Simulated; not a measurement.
# MgCd4Te: one candidate of a structure search

Aim: relax a trial structure of MgCd4Te and see where it ends.

Method: DFT PBE, scalar-relativistic, plane waves, PAW.

**1. The starting structure**

The structure is cubic, space group F-43m (No. 216). Conventional cell: a = 8.549 Å, b = 8.549 Å, c = 8.549 Å, α = 90.00°, β = 90.00°, γ = 90.00°. Around Mg (site symmetry -43m) lie 12 Cd at 3.54 Å and 4 Te at 3.70 Å. Cd (site symmetry 3m) is surrounded by 6 Cd at 3.02 to 3.03 Å and 3 Mg at 3.54 Å and 3 Te at 3.54 Å. Te (site symmetry -43m) is surrounded by 12 Cd at 3.54 Å and 4 Mg at 3.70 Å.

Structure file:

```xyz
6
Lattice="0.0000 4.2746 4.2746 4.2746 0.0000 4.2746 4.2746 4.2746 0.0000" Properties=species:S:1:pos:R:3 pbc="T T T"
Mg    6.4119    6.4119    6.4119
Cd    3.2071    5.3421    5.3421
Cd    3.2071    3.2071    3.2071
Cd    5.3421    3.2071    5.3421
Cd    5.3421    5.3421    3.2071
Te    0.0000    0.0000    0.0000
```

A structure generator made this guess: species swapped into a database cell of PrGdAl4 (F-43m, No. 216), with Te on the Pr sites, Mg on the Gd sites and Cd on the Al sites. The dimensions are guesses.

**2. A first look at the guess**

The input, input.yaml:

```yaml
crystal:
  lattice:
    - [0.0, 4.27460156, 4.27460156]
    - [4.27460156, 0.0, 4.27460156]
    - [4.27460156, 4.27460156, 0.0]
  atoms:
    - { symbol: Mg, position: [0.75, 0.75, 0.75] }
    - { symbol: Cd, position: [0.87460107, 0.37513298, 0.37513298] }
    - { symbol: Cd, position: [0.37513298, 0.37513298, 0.37513298] }
    - { symbol: Cd, position: [0.37513298, 0.87460107, 0.37513298] }
    - { symbol: Cd, position: [0.37513298, 0.37513298, 0.87460107] }
    - { symbol: Te, position: [0.0, 0.0, 0.0] }
basis:
  ecutwfc: 420
kpoints:
  mp_grid: { grid: [4, 4, 4] }
hamiltonian:
  xc: pbe
scf:
  occupations: { method: gaussian, width: 0.1 }
  lower_state_search: "off"
output:
  forces: true
  stress: true
  eigenvalues: true
```

Started as:

```bash
$ dft run input.yaml --threads 1 --pin off --max-ram 2560MiB --backend cpu --events-out ev --progress --plain --runs-dir out
```

The log of the run, cut to the lines that bear on the results:

```text
Warning: RAYON_NUM_THREADS=1 ignored (pool sized by the plan → 1); use --threads N
[...]
Pseudopotentials: kind: paw
Pseudopotential: Mg, paw, valence charge 10, recommended cutoff 420 eV (normal), Mg.paw
Pseudopotential: Cd, paw, valence charge 20, recommended cutoff 420 eV (normal), Cd.paw
Pseudopotential: Te, paw, valence charge 16, recommended cutoff 420 eV (normal), Te.paw
Functional definition: PBE
[...]
Crystal: 6 atoms, lattice volume = 156.213 Å³
Basis set: ecut = 420 eV, 3119 PW (Γ), exchange–correlation on 90×90×90 points (8 copies of the dense FFT grid, shifted against one another)
Bands: 64, of which v1, the nominal top of the filled ones, is band 53 counted from 1 (52 counted from 0)
[...]
SCF converged after 6 iterations
Free energy (F): -41921.182861 eV
[...]
E sigma→0 (E₀):  -41921.177950 eV
Entropy (-TS):   -0.009822 eV (-1.637 meV/atom)
Fermi energy:    10.729108 eV
[...]
--- Forces (eV/Å), atoms counted from 1 ---
  atom   1  Mg    -0.00000000     0.00000000     0.00000000
  atom   2  Cd     0.02729137    -0.02729137    -0.02729137
  atom   3  Cd     0.02729137     0.02729137     0.02729137
  atom   4  Cd    -0.02729137     0.02729137    -0.02729137
  atom   5  Cd    -0.02729137    -0.02729137     0.02729137
  atom   6  Te     0.00000000     0.00000000     0.00000000
[...]
--- Stress (GPa, compression-positive) ---
       -1.264961       0.000000       0.000000
        0.000000      -1.264961       0.000000
       -0.000000       0.000000      -1.264961
  P = ⅓ Tr σ = -1.2650 GPa (-12.650 kbar)
--- Band table (eV; the first three rows and the last of 8) ---
[...]
```

Run time: 4.4 s. Hardware: 1 thread of Intel Xeon Platinum 8375C at 2.90GHz (Ice Lake), shared host; peak memory 0.47 GiB.

Read-out: pressure -1.3 GPa, largest force 0.05 eV/Å, gap on this mesh none (metal). The coarse relaxation is skipped.

(Continued in part 2 of 3.)
